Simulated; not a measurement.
# HfB2Br: a trial structure relaxed, part 2 of 2

Where does this trial cell of HfB2Br go when cell and atoms are let free?

DFT PBE, scalar-relativistic, plane waves, PAW. The steps go on from the part before.

## 4. Another rough relaxation

The last step of the unfinished run is taken as the new start.

Input file input.yaml:

```yaml
crystal:
  lattice:
    - [4.3795749313, 0.0, 0.0]
    - [0.0, 4.3795749313, 0.0]
    - [0.0, 0.0, 24.9645178]
  atoms:
    - { symbol: Hf, position: [0.5, 0.5, 0.3004263916] }
    - { symbol: B, position: [0.0, 0.5, 0.3386491946] }
    - { symbol: B, position: [0.5, 0.0, 0.2622035885] }
    - { symbol: Br, position: [0.0, 0.0, 0.3004263916] }
  periodic: [true, true, false]
basis:
  ecutwfc: 420
kpoints:
  mp_grid: { grid: [4, 4, 1] }
hamiltonian:
  xc: pbe
scf:
  occupations: { method: gaussian, width: 0.1 }
  lower_state_search: "off"
output:
  forces: true
  stress: true
  eigenvalues: true
relax:
  adjacent_minimum: "off"
  f_tol: 0.04
  max_steps: 70
  cell: { stress_2d_tol: 0.16 }
```

On the command line:

```sh
$ dft run input.yaml --threads 1 --pin off --max-ram 2048MiB --backend cpu --events-out ev --progress --plain --runs-dir out
```

Output, cut to the lines that bear on the results:

```text
[...]
relax step   4: F+E_penalty+E_count = -18810.05800412 eV  Δ(F+E_penalty+E_count) = +1.567e-4 eV  max|allowed force component| = 2.287e-3 eV/Å  Δτ_max = 0.0000 Å  P = -0.021 N/m  Ω = 526.794 Å³  fix = [c, alpha, beta]  reactions: c -0.000 N/m  stress off target by 2.08e-2 N/m on what of [...]
SCF converged after 6 iterations
Free energy (F): -18810.058004 eV
[...]
E sigma→0 (E₀):  -18810.045487 eV
Entropy (-TS):   -0.025034 eV (-6.258 meV/atom)
Fermi energy:    -4.823558 eV
[...]
--- Forces (eV/Å), atoms counted from 1 ---
  atom   1  Hf    -0.00000000     0.00000000    -0.00000000
  atom   2  B     -0.00000000     0.00000000    -0.00228687
  atom   3  B     -0.00000000     0.00000000     0.00228687
  atom   4  Br     0.00000000    -0.00000000     0.00000000
[...]
--- 2D stress c σ (N/m, compression-positive) ---
       -0.020799       0.000000      -0.000000
        0.000000      -0.020799       0.000000
       -0.000000       0.000000      -0.000000
  P = ½ c Tr σ = -0.0208 N/m
--- Band table (eV; the first three rows and the last of 6) ---
[... band rows left out ...]
[...]
--- Relaxed structure (3 steps of the walk, 3 accepted, 1 SCFs on fresh bases) ---
  F+E_penalty+E_count = -18810.05800412 eV   max|allowed force component| = 2.287e-3 eV/Å   (the final SCF, on the basis selected at the relaxed cell)
  cell:  # Å, volume = 526.7937 Å³
    - [4.36750258428816, 0.0, -1.6572650907876628e-130]
    - [0.0, 4.36750258428816, 0.0]
    - [-1.0450432078574218e-129, 0.0, 27.61685538843048]
  atoms:
    - { symbol: Hf, position: [0.5, 0.5, 0.2715732799616943] }
    - { symbol: B, position: [-1.0822039345970498e-35, 0.5, 0.3087901643214184] }
    - { symbol: B, position: [0.5, 0.0, 0.23435639560197022] }
    - { symbol: Br, position: [2.2159413898891973e-35, 0.0, 0.2715732799616943] }
```

It took 29 s on 1 thread of Arm Neoverse V2, shared host; peak memory 0.54 GiB.

## 5. Final relaxation

The end of the coarse run is the new start.

Input file input.yaml:

```yaml
crystal:
  lattice:
    - [4.3675025843, 0.0, 0.0]
    - [0.0, 4.3675025843, 0.0]
    - [0.0, 0.0, 27.6168553884]
  atoms:
    - { symbol: Hf, position: [0.5, 0.5, 0.27157328] }
    - { symbol: B, position: [0.0, 0.5, 0.3087901643] }
    - { symbol: B, position: [0.5, 0.0, 0.2343563956] }
    - { symbol: Br, position: [0.0, 0.0, 0.27157328] }
  periodic: [true, true, false]
basis:
  ecutwfc: 420
kpoints:
  mp_grid: { grid: [10, 10, 1] }
hamiltonian:
  xc: pbe
scf:
  occupations: { method: gaussian, width: 0.1 }
output:
  forces: true
  stress: true
  eigenvalues: true
  write_density: true
  write_potential: true
  elf: true
  volumetric_format: npy
relax:
  adjacent_minimum: "off"
  f_tol: 0.01
  max_steps: 80
  cell: { stress_2d_tol: 0.02 }
```

On the command line:

```sh
$ dft run input.yaml --threads 1 --pin off --max-ram 2048MiB --backend cpu --events-out ev --progress --plain --runs-dir out
```

Output, cut to the lines that bear on the results:

```text
Warning: RAYON_NUM_THREADS=1 ignored (pool sized by the plan → 1); use --threads N
[...]
Pseudopotentials: kind: paw
Pseudopotential: Hf, paw, valence charge 26, recommended cutoff 420 eV (normal), Hf.paw
Pseudopotential: B, paw, valence charge 3, recommended cutoff 420 eV (normal), B.paw
Pseudopotential: Br, paw, valence charge 7, recommended cutoff 420 eV (normal), Br.paw
Functional definition: PBE
[...]
Crystal: 4 atoms, lattice volume = 526.794 Å³
Basis set: ecut = 420 eV, 10405 PW (Γ), exchange–correlation on 60×60×384 points (8 copies of the dense FFT grid, shifted against one another)
Bands: 24, of which v1, the nominal top of the filled ones, is band 20 counted from 1 (19 counted from 0)
Symmetry: 8 space group operations
Space group: P-4m2 (ITA 115), of the structure as read, at distance tolerance 8.1e-5 Å
k-points: 21 of 100
[...]
SCF iter   1: F=—  HF=-18810.079647 eV  |F-HF|=—  |Δ(HF+E_count)|=         —  Δρ=3.83e-3  dr2=9.21e-2  ethr=1.77e-3  ⟨swp⟩=10.1  Hψ=3277  notcnv=0
[...]
WARN: The input density's exchange-correlation potential varies sharply where the density is thin. Do not read a vacuum level from v_tot or v_xc, or from such a field of the output density. On a cell that repeats whose density bears no net charge and no dipole along the vacuum's axis use [...]
  atom   1  Hf     0.00000000     0.00000000     0.00000000
  atom   2  B      0.00000000     0.00000000     0.00028961
  atom   3  B      0.00000000     0.00000000    -0.00028961
  atom   4  Br    -0.00000000     0.00000000     0.00000000
[...]
--- 2D stress c σ (N/m, compression-positive) ---
       -0.002144       0.000000       0.000000
        0.000000      -0.002144       0.000000
        0.000000       0.000000      -0.000000
  P = ½ c Tr σ = -0.0021 N/m
--- Band table (eV; the first three rows and the last of 21) ---
[... band rows left out ...]
[...]
--- Relaxed structure (4 steps of the walk, 4 accepted, 1 SCFs on fresh bases) ---
  F+E_penalty+E_count = -18810.07563070 eV   max|allowed force component| = 2.896e-4 eV/Å   (the final SCF, on the basis selected at the relaxed cell)
  cell:  # Å, volume = 517.0656 Å³
    - [4.32698814476217, 0.0, 2.925230561119217e-129]
    - [0.0, 4.32698814476217, 0.0]
    - [1.8496994065798702e-128, 0.0, 27.6168553884]
  atoms:
    - { symbol: Hf, position: [0.5, 0.5, 0.27157327997499997] }
    - { symbol: B, position: [-2.441861650038067e-33, 0.5, 0.3101995881513155] }
    - { symbol: B, position: [0.5, 0.0, 0.23294697179868457] }
    - { symbol: Br, position: [-1.3466067745018053e-32, 0.0, 0.27157327997499997] }
```

Wall time 2.4 min (1 thread of Arm Neoverse V2, shared host); peak memory 0.67 GiB.

Step by step:

```tsv
step	energy from step 1 (eV/cell)	largest force component (eV/Å)	area (Å²)
1	0.0000	0.0743	19.075
2	-0.0059	0.0364	18.837
3	-0.0069	0.0118	18.748
4	-0.0069	0.0002	18.723
5	-0.0064	0.0003	18.723
```

Step 1 is the start. The plane-wave basis is chosen anew at step 5, where the geometry repeats and the energy can jump.

```tsv
	before	after
a (Å)	4.368	4.327
b (Å)	4.368	4.327
γ (°)	90.0	90.0
area (Å²/atom)	4.77	4.68
thickness between outermost nuclei (Å)	2.06	2.13
shortest distance (Å)	2.414	2.412
layer group	p-4m2 (No. 59)	p-4m2 (No. 59)
```

Density in a lattice plane of the grid's cell (edges 4.33 and 27.62 Å, at 0.000 of the third edge), which holds B and Br.

Ten even steps from ' ' (0.00 e/Å³) to '@' (1.17 e/Å³):
```
            
            
            
            
            
            
            
            
            
            
            
            
            
%%==      ==
@@**--==--**
      ::    
            
            
            
            
```
Columns run along the first of these edges and rows up along the second, over one cell in 6 and 20 even steps from the bottom left corner. Atoms in the plane (fractional): B at (0.50, 0.23), Br at (1.00, 0.27).

ELF in the same plane.

Ten even steps from ' ' (0.00) to '@' (0.88):
```
            
            
            
            
            
            
            
            
            
            
            
            
            
@@@@::..::@@
##%%++::++%%
    **@@**  
    ..::..  
            
            
            
```
Columns run along the first of these edges and rows up along the second, over one cell in 6 and 20 even steps from the bottom left corner. Atoms in the plane (fractional): B at (0.50, 0.23), Br at (1.00, 0.27).

Both are smooth fields of the valence electrons: close to the nuclei they are not physical.

Maxima of ELF outside the ion cores: 0.97 beside B, off the lines to its neighbours, 0.8 Å from B; 0.91 beside Br, off the lines to its neighbours, 0.7 Å from Br.

## 6. Changing settings: mp_grid.grid [7, 7, 1]

Input file input.yaml:

```yaml
crystal:
  lattice:
    - [4.3269881448, 0.0, 0.0]
    - [0.0, 4.3269881448, 0.0]
    - [0.0, 0.0, 27.6168553884]
  atoms:
    - { symbol: Hf, position: [0.5, 0.5, 0.27157328] }
    - { symbol: B, position: [0.0, 0.5, 0.3101995882] }
    - { symbol: B, position: [0.5, 0.0, 0.2329469718] }
    - { symbol: Br, position: [0.0, 0.0, 0.27157328] }
  periodic: [true, true, false]
basis:
  ecutwfc: 420
kpoints:
  mp_grid: { grid: [7, 7, 1] }
hamiltonian:
  xc: pbe
scf:
  occupations: { method: gaussian, width: 0.1 }
output:
  forces: true
  eigenvalues: true
  stress: true
```

On the command line:

```sh
$ dft run input.yaml --threads 1 --pin off --max-ram 2048MiB --backend cpu --events-out ev --progress --plain --runs-dir out
```

Output, cut to the lines that bear on the results:

```text
Warning: RAYON_NUM_THREADS=1 ignored (pool sized by the plan → 1); use --threads N
[...]
Pseudopotentials: kind: paw
Pseudopotential: Hf, paw, valence charge 26, recommended cutoff 420 eV (normal), Hf.paw
Pseudopotential: B, paw, valence charge 3, recommended cutoff 420 eV (normal), B.paw
Pseudopotential: Br, paw, valence charge 7, recommended cutoff 420 eV (normal), Br.paw
Functional definition: PBE
[...]
Crystal: 4 atoms, lattice volume = 517.066 Å³
Basis set: ecut = 420 eV, 10085 PW (Γ), exchange–correlation on 60×60×384 points (8 copies of the dense FFT grid, shifted against one another)
Bands: 24, of which v1, the nominal top of the filled ones, is band 20 counted from 1 (19 counted from 0)
Symmetry: 8 space group operations
Space group: P-4m2 (ITA 115), of the structure as read, at distance tolerance 8.0e-5 Å
k-points: 10 of 49
[...]
SCF iter   1: F=—  HF=-18810.088063 eV  |F-HF|=—  |Δ(HF+E_count)|=         —  Δρ=3.89e-3  dr2=9.12e-2  ethr=1.77e-3  ⟨swp⟩=10.2  Hψ=1568  notcnv=0
[...]
SCF iter   8: F=-18810.077945 eV  HF=-18810.077945 eV  |F-HF|=5.73e-9  |Δ(HF+E_count)|=   4.23e-7  Δρ=2.49e-6  dr2=4.84e-8  ethr=2.56e-10  ⟨swp⟩=13.8  Hψ=1564  notcnv=0
[...]
SCF converged after 8 iterations
Free energy (F): -18810.077945 eV
[...]
E sigma→0 (E₀):  -18810.070688 eV
Entropy (-TS):   -0.014513 eV (-3.628 meV/atom)
Fermi energy:    -5.023035 eV
[...]
--- Forces (eV/Å), atoms counted from 1 ---
  atom   1  Hf     0.00000000     0.00000000     0.00000000
  atom   2  B     -0.00000000     0.00000000     0.01752960
  atom   3  B     -0.00000000     0.00000000    -0.01752960
  atom   4  Br    -0.00000000     0.00000000     0.00000000
[...]
--- 2D stress c σ (N/m, compression-positive) ---
       -0.022342       0.000000       0.000000
        0.000000      -0.022342       0.000000
        0.000000       0.000000       0.000000
  P = ½ c Tr σ = -0.0223 N/m
--- Band table (eV; the first three rows and the last of 10) ---
[... band rows left out ...]
[...]
```

Wall time 11 s (1 thread of Arm Neoverse V2, shared host); peak memory 0.54 GiB.

```tsv
run	ending	energy change	gap (eV)	force (eV/Å)	cycles	time
step 5	converged	0	0.00	0.00	-	2.4 min
variant	converged	-0.6 meV/atom	0.00	0.02	8	11 s
```

Changing the k-point mesh moves the energy by -0.6 meV/atom. Sampling errors of the energy have no fixed sign.

## 7. Outcome

What follows sums up all 2 parts. Changes of volume or cell count from the first structure of part 1.

| quantity | value |
| --- | --- |
| symmetry at the end (tolerance 0.05 Å) | layer group p-4m2 (No. 59) |
| relaxed cell | a = 4.327 Å, b = 4.327 Å, γ = 90.0° |
| area | 4.68 Å²/atom |
| thickness between outermost nuclei | 2.13 Å |
| energy over the elements | +1.58 eV/atom |
| gap on the mesh | none (metal) |

In words: The layer group p-4m2 (No. 59) is kept, and the area per atom shrinks by 25.5 % from the first guess. The formation energy is positive, so the separate elements lie lower. No finished test with a distortion of lower symmetry is shown, so the end may be a saddle point. The runs treat Hf without spin-orbit coupling. The final runs have no spin polarisation, so no magnetic state was tried and one may lie lower. The last relaxation has no spin, and with this many d or unpaired electrons a magnetic state may lie lower.
